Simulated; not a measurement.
# Na2Ca2Se3: one candidate of a structure search

The task: take a trial cell of Na2Ca2Se3 to zero force and stress.

Program: an electronic-structure code. Level of theory: DFT PBE, scalar-relativistic, plane waves, PAW. These are calculated values, not measurements.

**1. Starting point**

Symmetry: R-3m, No. 166, trigonal system. Conventional cell: a = 6.849 Å, b = 6.849 Å, c = 13.439 Å, α = 90.00°, β = 90.00°, γ = 120.00°. Around Na (site symmetry 3m) lie 3 Se at 2.46 Å. Ca (site symmetry -3m) is surrounded by 2 Na at 3.02 Å and 6 Se at 3.42 Å. Ca (site symmetry -3m) has 6 Se at 2.99 Å in its first shell of neighbours. Around Se (site symmetry 2/m) lie 2 Na at 2.46 Å and 4 Ca at 2.99 to 3.42 Å.

Coordinates:

```cif
data_structure
_symmetry_space_group_name_H-M 'R-3m:H'
_symmetry_Int_Tables_number 166
_cell_length_a 6.8491
_cell_length_b 6.8491
_cell_length_c 13.4385
_cell_angle_alpha 90.000
_cell_angle_beta 90.000
_cell_angle_gamma 120.000
_cell_volume 545.94
loop_
_atom_site_label
_atom_site_type_symbol
_atom_site_symmetry_multiplicity
_atom_site_Wyckoff_symbol
_atom_site_fract_x
_atom_site_fract_y
_atom_site_fract_z
_atom_site_occupancy
Na1 Na 6 c 0.33333 0.66667 0.39146 1
Ca1 Ca 3 b 0.33333 0.66667 0.16667 1
Ca2 Ca 3 a 0.00000 0.00000 0.00000 1
Se1 Se 9 d 0.16667 0.33333 0.83333 1
```

The cell is invented: random cell by space group and Wyckoff sites (R-3m, No. 166). Lengths come from tabulated atomic sizes and are only a guess.

**2. Probe: one point on a coarse mesh**

The input, input.yaml:

```yaml
crystal:
  lattice:
    - [3.42453692, 1.97715731, 4.479502]
    - [-3.42453692, 1.97715731, 4.479502]
    - [0.0, -3.95431463, 4.479502]
  atoms:
    - { symbol: Na, position: [0.72479778, 0.72479778, 0.72479778] }
    - { symbol: Na, position: [0.27520222, 0.27520222, 0.27520222] }
    - { symbol: Ca, position: [0.5, 0.5, 0.5] }
    - { symbol: Ca, position: [0.0, 0.0, 0.0] }
    - { symbol: Se, position: [0.0, 0.0, 0.5] }
    - { symbol: Se, position: [0.5, 0.0, 0.0] }
    - { symbol: Se, position: [0.0, 0.5, 0.0] }
basis:
  ecutwfc: 420
kpoints:
  mp_grid: { grid: [3, 3, 3] }
hamiltonian:
  xc: pbe
scf:
  occupations: { method: gaussian, width: 0.1 }
  lower_state_search: "off"
output:
  forces: true
  stress: true
  eigenvalues: true
```

Command:

```
$ dft run input.yaml --threads 1 --pin off --max-ram 2560MiB --backend cpu --events-out ev --progress --plain --runs-dir out
```

The log of the run, shortened:

```text
Warning: RAYON_NUM_THREADS=1 ignored (pool sized by the plan → 1); use --threads N
[...]
Pseudopotentials: kind: paw
Pseudopotential: Na, paw, valence charge 9, recommended cutoff 420 eV (normal), Na.paw
Pseudopotential: Ca, paw, valence charge 10, recommended cutoff 420 eV (normal), Ca.paw
Pseudopotential: Se, paw, valence charge 16, recommended cutoff 420 eV (normal), Se.paw
Functional definition: PBE
[...]
Crystal: 7 atoms, lattice volume = 181.980 Å³
Basis set: ecut = 420 eV, 3513 PW (Γ), exchange–correlation on 80×80×80 points (8 copies of the dense FFT grid, shifted against one another)
Bands: 52, of which v1, the nominal top of the filled ones, is band 43 counted from 1 (42 counted from 0)
[...]
Free energy (F): -23018.239070 eV
[...]
E sigma→0 (E₀):  -23018.226209 eV
Entropy (-TS):   -0.025722 eV (-3.675 meV/atom)
Fermi energy:    6.980524 eV
[...]
--- Forces (eV/Å), atoms counted from 1 ---
  atom   1  Na     0.00000000     0.00000000    -1.47043453
  atom   2  Na     0.00000000    -0.00000000     1.47043453
  atom   3  Ca    -0.00000000     0.00000000     0.00000000
  atom   4  Ca     0.00000000     0.00000000    -0.00000000
  atom   5  Se    -0.00000000    -0.00000000    -0.00000000
  atom   6  Se     0.00000000     0.00000000    -0.00000000
  atom   7  Se    -0.00000000    -0.00000000    -0.00000000
[...]
--- Stress (GPa, compression-positive) ---
        7.218052      -0.000000       0.000000
       -0.000000       7.218052       0.000000
        0.000000       0.000000       6.462466
  P = ⅓ Tr σ = 6.9662 GPa (69.662 kbar)
--- Band table (eV; the first three rows and the last of 6) ---
[...]
```

Wall time 8 s (1 thread of AMD EPYC (Zen 3), shared host); peak memory 0.43 GiB.

From the probe: pressure 7.0 GPa, largest force 1.47 eV/Å, gap on this mesh none (metal). A guess like this is first relaxed loosely on the coarse mesh.

(Part 1 of 3 ends here.)
